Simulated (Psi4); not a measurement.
**UPBE0/def2-SVPD (core potential) run of SnH3O2 (SMILES [OH][SnH][OH])**

What is the vertical doublet–quartet gap of SnH3O2 at UPBE0/def2-SVPD (core potential)? 

The calculation is run with Psi4 1.11.

5 further runs of the same task are left out: 3 that didn't finish, 2 set aside as unsound or not needed.

## 1. The structure to begin with

The species is SnH3O2 (6 atoms), meant as a doublet with charge 0. SMILES: `[OH][SnH][OH]`. The coordinates come from a PBE0-D4/def2-TZVP relaxation. This is one conformer, not always the lowest.

Bond lengths: O1–Sn2 1.978 Å, Sn2–O3 1.963 Å, O1–H4 0.960 Å, Sn2–H5 1.748 Å, O3–H6 0.962 Å. Angles: O1–Sn2–O3 99.7°, O1–Sn2–H5 110.6°, O3–Sn2–H5 104.3°, Sn2–O1–H4 115.0°, Sn2–O3–H6 112.0°.

## 2. Energy and forces at UPBE0/def2-SVPD (core potential)

Input file run.py:

```python
import psi4

psi4.set_memory(2200000000)
psi4.set_num_threads(1)
psi4.core.set_output_file('h3o2sn.out', False)

molecule = psi4.geometry("""
0 2
O     -1.248300    -0.684700    -0.233400
Sn     0.417000     0.302500    -0.639600
O      1.413900    -0.038300     1.016700
H     -1.852000    -0.783400    -0.973600
H      0.128600     2.026100    -0.624300
H      1.182700    -0.886000     1.408100
symmetry c1
no_reorient
no_com
""")

options = {'basis': 'def2-SVPD', 'reference': 'uks', 'puream': True, 'e_convergence': 1e-09, 'd_convergence': 1e-08, 'scf_type': 'pk', 'dft_radial_points': 99, 'dft_spherical_points': 590, 'maxiter': 100}
psi4.set_options(options)

E, wfn = psi4.gradient("PBE0", molecule=molecule, return_wfn=True)
psi4.oeprop(wfn, "DIPOLE", "MULLIKEN_CHARGES", "QUADRUPOLE")
print('gradient / Eh bohr^-1')
print(E.np.round(6))
print(f'energy = {wfn.energy():.10f} Eh')
```

Launch:

```sh
python run.py
```

h3o2sn.out:

```text
[...]
    !!!  WARNING: ECP capability is in beta. Please check occupations closely.  !!!
[...]
  Running in c1 symmetry.
[...]
  Nuclear repulsion =  136.297544318308439
[...]
  Multiplicity = 2
[...]
  Nalpha       = 21
  Nbeta        = 20
[...]
    Number of basis functions: 102
[...]
   @UKS iter   1:  -365.80217579937926   -1.11364e+00   1.04561e-02 ADIIS/DIIS
[...]
   @UKS iter  14:  -366.28070148115495   -3.06954e-12   4.98147e-09 DIIS
[...]
   @S^2 Observed:                7.551132094E-01
[...]
    Orbital Energies [Eh]
    ---------------------
    Alpha Occupied:
       1A    -19.218564     2A    -19.214265     3A     -5.169039
       4A     -3.503425     5A     -3.501822     6A     -3.499709
       7A     -1.089917     8A     -1.078161     9A     -1.066606
      10A     -1.064961    11A     -1.064239    12A     -0.987223
      13A     -0.963472    14A     -0.555318    15A     -0.490546
      16A     -0.434977    17A     -0.378045    18A     -0.361312
      19A     -0.338104    20A     -0.330860    21A     -0.239176
    Alpha Virtual:
      22A     -0.022658    23A     -0.006411    24A      0.014032
      25A      0.037947    26A      0.069445    27A      0.083511
[...]
  @UKS Final Energy:  -366.28070148115495
   => Energetics <=
    Nuclear Repulsion Energy =            136.2975443183084394
    One-Electron Energy =                -857.0016983428083677
    Two-Electron Energy =                 381.9728065237069927
    DFT Exchange-Correlation Energy =     -27.5493539803619640
    Empirical Dispersion Energy =           0.0000000000000000
    VV10 Nonlocal Energy =                  0.0000000000000000
    Total Energy =                       -366.2807014811549493
[...]
  -Total Gradient:
     Atom            X                  Y                   Z
    ------   -----------------  -----------------  -----------------
       1        0.009380981203     0.005817722096    -0.002867666997
       2       -0.004946843604    -0.008768280270     0.014851339976
       3       -0.006458606092     0.001653476798    -0.010615607502
       4        0.002232332202     0.000964727493     0.000528217111
       5        0.000201539632    -0.001275914235    -0.000029904824
       6       -0.000445475743     0.001629113097    -0.001915899933
[...]
 Multipole Moments:
 ------------------------------------------------------------------------------------
     Multipole            Electronic (a.u.)      Nuclear  (a.u.)        Total (a.u.)
 ------------------------------------------------------------------------------------
 L = 1.  Multiply by 2.5417464519 to convert [e a0] to [Debye]
 Dipole X            :        -19.0284454           18.8180817           -0.2103636
 Dipole Y            :         -2.4035886            2.3200168           -0.0835719
 Dipole Z            :         14.1480437          -15.1076045           -0.9595608
 Magnitude           :                                                    0.9858976
 L = 2.  Multiply by 1.3450342976 to convert [e a0^2] to [Debye ang]
 Quadrupole XX       :       -161.3347726          132.5925945          -28.7421780
 Quadrupole XY       :        -36.0547453           35.1505096           -0.9042357
[...]
  Mulliken Charges: (a.u.)
   Center  Symbol    Alpha    Beta     Spin     Total
       1     O     4.41201  4.33189  0.08012 -0.74389
       2    SN    10.72041 10.08843  0.63198  1.19116
       3     O     4.43706  4.35948  0.07758 -0.79654
       4     H     0.41254  0.42263 -0.01009  0.16482
       5     H     0.62316  0.39499  0.22817 -0.01814
       6     H     0.39482  0.40258 -0.00776  0.20259
   Total alpha = 21.00000, Total beta = 20.00000, Total charge = -0.00000
```

On the terminal:

```text
gradient / Eh bohr^-1
[[ 9.3810e-03  5.8180e-03 -2.8680e-03]
 [-4.9470e-03 -8.7680e-03  1.4851e-02]
 [-6.4590e-03  1.6530e-03 -1.0616e-02]
 [ 2.2320e-03  9.6500e-04  5.2800e-04]
 [ 2.0200e-04 -1.2760e-03 -3.0000e-05]
 [-4.4500e-04  1.6290e-03 -1.9160e-03]]
energy = -366.2807014812 Eh
```

It took 52 s on 1 thread of AMD EPYC 7R43 (Zen 3), shared host; peak memory 0.86 GiB.

## 3. The quartet

Input file h3o2sn.json:

```json
{
  "schema_name": "qcschema_input",
  "schema_version": 1,
  "molecule": {
    "schema_name": "qcschema_molecule",
    "schema_version": 2,
    "symbols": ["O", "Sn", "O", "H", "H", "H"],
    "geometry": [-2.35894512, -1.29389548, -0.44106208, 0.78801579, 0.57164215, -1.20866883, 2.67188377, -0.07237651, 1.92128455, -3.49977278, -1.48041145, -1.83983735, 0.24301878, 3.8287741, -1.17975602, 2.23497909, -1.67429735, 2.66092336],
    "molecular_charge": 0,
    "molecular_multiplicity": 4,
    "fix_symmetry": "c1"
  },
  "driver": "gradient",
  "model": {
    "method": "pbe0",
    "basis": "def2-SVPD"
  },
  "keywords": {
    "reference": "uks",
    "puream": true,
    "e_convergence": 1e-09,
    "d_convergence": 1e-08,
    "scf_type": "pk",
    "dft_radial_points": 99,
    "dft_spherical_points": 590,
    "maxiter": 100
  }
}
```

Launch:

```sh
psi4 --qcschema h3o2sn.json -n 1 --memory 2200MB
```

stdout (excerpt; [...] marks lines left out):

```text
[...]
    !!!  WARNING: ECP capability is in beta. Please check occupations closely.  !!!
[...]
  Running in c1 symmetry.
[...]
  Nuclear repulsion =  136.297544404421785
[...]
  Multiplicity = 4
[...]
  Nalpha       = 22
  Nbeta        = 19
[...]
    Number of basis functions: 102
[...]
   @UKS iter   1:  -365.55746355574922   -8.68585e-01   9.87761e-03 ADIIS/DIIS
[...]
   @UKS iter  27:  -366.04968046606155   -7.21911e-12   2.83737e-09 DIIS
[...]
   @S^2 Observed:                3.762319391E+00
[...]
  @UKS Final Energy:  -366.04968046606155
   => Energetics <=
    Nuclear Repulsion Energy =            136.2975444044217852
    One-Electron Energy =                -855.3317310638192339
    Two-Electron Energy =                 380.4648946072573494
    DFT Exchange-Correlation Energy =     -27.4803884139214958
    Empirical Dispersion Energy =           0.0000000000000000
    VV10 Nonlocal Energy =                  0.0000000000000000
    Total Energy =                       -366.0496804660615453
[...]
 Multipole Moments:
 ------------------------------------------------------------------------------------
     Multipole            Electronic (a.u.)      Nuclear  (a.u.)        Total (a.u.)
 ------------------------------------------------------------------------------------
 L = 1.  Multiply by 2.5417464519 to convert [e a0] to [Debye]
 Dipole X            :          6.9248051           -7.2405098           -0.3157047
 Dipole Y            :          9.6047219          -10.2161759           -0.6114540
 Dipole Z            :        -16.9808667           17.0770848            0.0962181
 Magnitude           :                                                    0.6948405
[...]
  -Total Gradient:
     Atom            X                  Y                   Z
    ------   -----------------  -----------------  -----------------
       1        0.044022977483     0.039639264119    -0.064555543572
       2       -0.065261913492    -0.052873507660     0.060594880714
       3       -0.003820167125     0.008622713981    -0.024445343617
       4        0.026056987480     0.005418225968     0.035830252568
       5        0.001043121768    -0.003910433490    -0.002444841960
       6       -0.002077654069     0.003123119307    -0.005028200842
[...]
```

The result, in JSON:

```text
{
 "driver": "gradient",
 "model": {
  "method": "pbe0",
  "basis": "def2-SVPD"
 },
 "success": true,
 "return_result": [0.044022977482954376, 0.039639264119256334, -0.06455554357181015, -0.06526191349188572, -0.05287350766005726, 0.06059488071442585, -0.003820167124572574, 0.008622713981135677, -0.02444534361721061, 0.02605698748008231, 0.005418225967843377, 0.035830252567891796, 0.001043121768269907, -0.003910433489771867, -0.0024448419597400597, -0.002077654068588043, 0.0031231193069612972, -0.005028200841521363],
 "properties": {
  "calcinfo_nbasis": 102,
  "calcinfo_nmo": 102,
  "calcinfo_nalpha": 22,
  "calcinfo_nbeta": 19,
  "calcinfo_natom": 6,
  "nuclear_repulsion_energy": 136.29754440442179,
  "return_energy": -366.04968046606155,
  "return_gradient": [0.044022977482954376, 0.039639264119256334, -0.06455554357181015, -0.06526191349188572, -0.05287350766005726, 0.06059488071442585, -0.003820167124572574, 0.008622713981135677, -0.02444534361721061, 0.02605698748008231, 0.005418225967843377, 0.035830252567891796, 0.001043121768269907, -0.003910433489771867, -0.0024448419597400597, -0.002077654068588043, 0.0031231193069612972, -0.005028200841521363],
  "scf_one_electron_energy": -855.3317310638192,
  "scf_two_electron_energy": 380.46489460725735,
  "scf_xc_energy": -27.480388413921496,
  "scf_dipole_moment": [-0.3157046874954137, -0.6114539998733726, 0.0962180723681243],
  "scf_total_energy": -366.04968046606155,
  "scf_total_gradient": [0.044022977482954376, 0.039639264119256334, -0.06455554357181015, -0.06526191349188572, -0.05287350766005726, 0.06059488071442585, -0.003820167124572574, 0.008622713981135677, -0.02444534361721061, 0.02605698748008231, 0.005418225967843377, 0.035830252567891796, 0.001043121768269907, -0.003910433489771867, -0.0024448419597400597, -0.002077654068588043, 0.0031231193069612972, -0.005028200841521363],
  "scf_iterations": 27
 }
}
```

Wall time 82 s (1 thread of AMD EPYC 7R43 (Zen 3), shared host); peak memory 0.85 GiB.

## 4. Outcome

At UPBE0/def2-SVPD (core potential):

| quantity | value |
| --- | --- |
| doublet: total energy | -366.28070 Eh |
| doublet: dipole moment | 2.51 D |
| doublet: HOMO energy (highest over α and β) | -6.51 eV |
| doublet: LUMO energy (lowest over α and β) | -3.52 eV |
| doublet: ⟨S²⟩ | 0.755 |
| doublet: largest force on an atom | 0.923 eV/Å |
| quartet: total energy | -366.04968 Eh |
| quartet: dipole moment | 1.77 D |
| quartet: HOMO energy (highest over α and β) | -2.93 eV |
| quartet: ⟨S²⟩ | 3.762 |
| quartet: largest force on an atom | 5.326 eV/Å |
| vertical energy of the quartet above the doublet | 6.286 eV |

At this shape the quartet lies 6.29 eV (607 kJ/mol) above the doublet. The largest force (doublet) is 0.92 eV/Å: the shape isn't a stationary point for this species at this level.
